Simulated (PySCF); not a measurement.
# CASSCF(2,4)/cc-pVDZ run of C2H5BF− (SMILES C=C[BH2-]F)

What is the vertical singlet–triplet gap of C2H5BF− at CASSCF(2,4)/cc-pVDZ? The job is set up through a Python script.

The results are computed with PySCF 2.14.0.

3 further runs of the same task are left out: 1 that didn't finish, 2 set aside as unsound or not needed.

## (1) Starting point

The species is C2H5BF− (9 atoms), meant as a singlet with charge -1. SMILES: `C=C[BH2-]F`. The coordinates come from a GFN2-xTB relaxation. This is one conformer, not always the lowest.

Bond lengths: C1–C2 1.324 Å, C2–B3 1.615 Å, B3–F4 1.447 Å, C1–H5 1.092 Å, C1–H6 1.081 Å, C2–H7 1.095 Å, B3–H8 1.227 Å, B3–H9 1.227 Å. Some angles: C1–C2–B3 128.0°, C2–B3–F4 111.6°, C1–C2–H7 116.8°, B3–C2–H7 115.2°, C2–C1–H5 124.3°, C2–C1–H6 120.8°, C2–B3–H8 109.6°, C2–B3–H9 109.8°, F4–B3–H8 107.8°, F4–B3–H9 107.9°.

## (2) A single-point energy at CASSCF(2,4)/cc-pVDZ

The input, input.py:

```python
import numpy
from pyscf import gto, scf, mp, mcscf

mol = gto.Mole()
mol.atom = [
    ('C', (-0.627950, 1.098250, 0.709690)),
    ('C', (0.382330, 0.392610, 0.226810)),
    ('B', (0.320900, -0.980850, -0.620420)),
    ('F', (-1.042780, -1.415910, -0.831150)),
    ('H', (-0.516280, 2.024360, 1.277880)),
    ('H', (-1.649070, 0.780750, 0.554500)),
    ('H', (1.389240, 0.778880, 0.417640)),
    ('H', (0.833040, -0.808530, -1.721500)),
    ('H', (0.910560, -1.869560, -0.013470)),
]
mol.basis = 'cc-pvdz'
mol.verbose = 3
mol.max_memory = 1860
mol.charge = -1
mol.spin = 0
mol.build()

calc0 = scf.RHF(mol)
calc0.conv_tol = 1e-10
calc0.kernel()
if not calc0.converged:
    calc0 = calc0.newton().run(calc0.mo_coeff, calc0.mo_occ)

pt = mp.MP2(scf.addons.convert_to_uhf(calc0)).run()
noons, natorbs = mcscf.addons.make_natural_orbitals(pt)
print('natural occupations', numpy.round(noons[:40], 4))
cas = mcscf.CASSCF(calc0, 4, 2)
cas.fix_spin_(ss=0.0)
cas.natorb = True
cas.kernel(natorbs)
e_tot = cas.e_tot
print('E(%s) = %.9f' % ('CASSCF', e_tot))
```

On the command line:

```console
$ OMP_NUM_THREADS=1 python input.py
```

Log:

```text
converged SCF energy = -202.802025044617
E(UMP2) = -203.376325083607  E_corr = -0.574300038989627
E(SCS-UMP2) = -203.370740864812  E_corr = -0.568715820194848
natural occupations [1.9999 1.9998 1.9998 1.9998 1.9897 1.9831 1.9784 1.9762 1.9756 1.9723
 1.9703 1.9687 1.968  1.9635 1.9591 1.9381 0.0452 0.0258 0.0223 0.0205
 0.0201 0.018  0.0173 0.0154 0.0142 0.0121 0.0111 0.0103 0.0102 0.0097
 0.0084 0.0078 0.0075 0.0061 0.0056 0.0056 0.0049 0.0043 0.0042 0.004 ]
CASSCF energy = -202.831245724039
CASCI E = -202.831245724039  E(CI) = -0.833409241676378  S^2 = 0.0000000
E(CASSCF) = -202.831245724
```

Run time: 15 s. Hardware: 1 thread of Arm Neoverse V1, shared host; peak memory 0.24 GiB.

## (3) The triplet at the same level

The input, mol.xyz:

```xyz
9

C     -0.627950     1.098250     0.709690
C      0.382330     0.392610     0.226810
B      0.320900    -0.980850    -0.620420
F     -1.042780    -1.415910    -0.831150
H     -0.516280     2.024360     1.277880
H     -1.649070     0.780750     0.554500
H      1.389240     0.778880     0.417640
H      0.833040    -0.808530    -1.721500
H      0.910560    -1.869560    -0.013470
```

The input, calc.py:

```python
import numpy
from pyscf import gto, scf, mp, mcscf

mol = gto.M(
    atom='mol.xyz',
    max_memory=1860,
    verbose=3,
    spin=2,
    charge=-1,
    basis='cc-pvdz',
)

calc0 = scf.ROHF(mol)
calc0.conv_tol = 1e-10
calc0.kernel()
if not calc0.converged:
    calc0 = calc0.newton().run(calc0.mo_coeff, calc0.mo_occ)

pt = mp.MP2(scf.addons.convert_to_uhf(calc0)).run()
noons, natorbs = mcscf.addons.make_natural_orbitals(pt)
print('natural occupations', numpy.round(noons[:40], 4))
cas = mcscf.CASSCF(calc0, 4, 2)
cas.fix_spin_(ss=2.0)
cas.natorb = True
cas.kernel(natorbs)
etot = cas.e_tot
print('E(%s) = %.9f' % ('CASSCF', etot))
```

On the command line:

```console
$ OMP_NUM_THREADS=1 python calc.py
```

Log:

```text
converged SCF energy = -202.657544878519
E(UMP2) = -203.191957149095  E_corr = -0.534412270576237
E(SCS-UMP2) = -203.186608013557  E_corr = -0.52906313503726
natural occupations [1.9999 1.9998 1.9998 1.9998 1.9897 1.9826 1.9789 1.9763 1.9761 1.9745
 1.9707 1.97   1.969  1.9664 1.9621 0.9943 0.9886 0.0252 0.0221 0.0203
 0.0189 0.016  0.0155 0.0144 0.0131 0.0112 0.0109 0.0099 0.0089 0.0078
 0.0073 0.0073 0.0065 0.0065 0.0058 0.0056 0.0054 0.005  0.0047 0.0043]
CASSCF energy = -202.658305694459
CASCI E = -202.658305694459  E(CI) = -0.628847849504524  S^2 = 2.0000000
E(CASSCF) = -202.658305694
```

Run time: 14 s. Hardware: 1 thread of Arm Neoverse V1, shared host; peak memory 0.24 GiB.

## (4) Outcome

Level: CASSCF(2,4)/cc-pVDZ.

| quantity | value |
| --- | --- |
| singlet: total energy | -202.83125 Eh |
| singlet: HOMO energy (Hartree–Fock orbitals) | -4.14 eV |
| singlet: LUMO energy (Hartree–Fock orbitals) | 9.99 eV |
| singlet: HOMO–LUMO gap (to an unbound level, set by the basis) | 14.12 eV |
| triplet: total energy | -202.65831 Eh |
| vertical energy of the triplet above the singlet | 4.706 eV |

What this shows: At this shape the triplet lies 4.71 eV (109 kcal/mol) above the singlet. For an anion a state so high probably lies above electron detachment. Mulliken charges (triplet) of the mean-field density run from -0.46 on F4 to +0.48 on B3. The HOMO (triplet) lies at positive energy, 6.54 eV: the electron is unbound at this level or held by a compact basis; values depend on the basis.
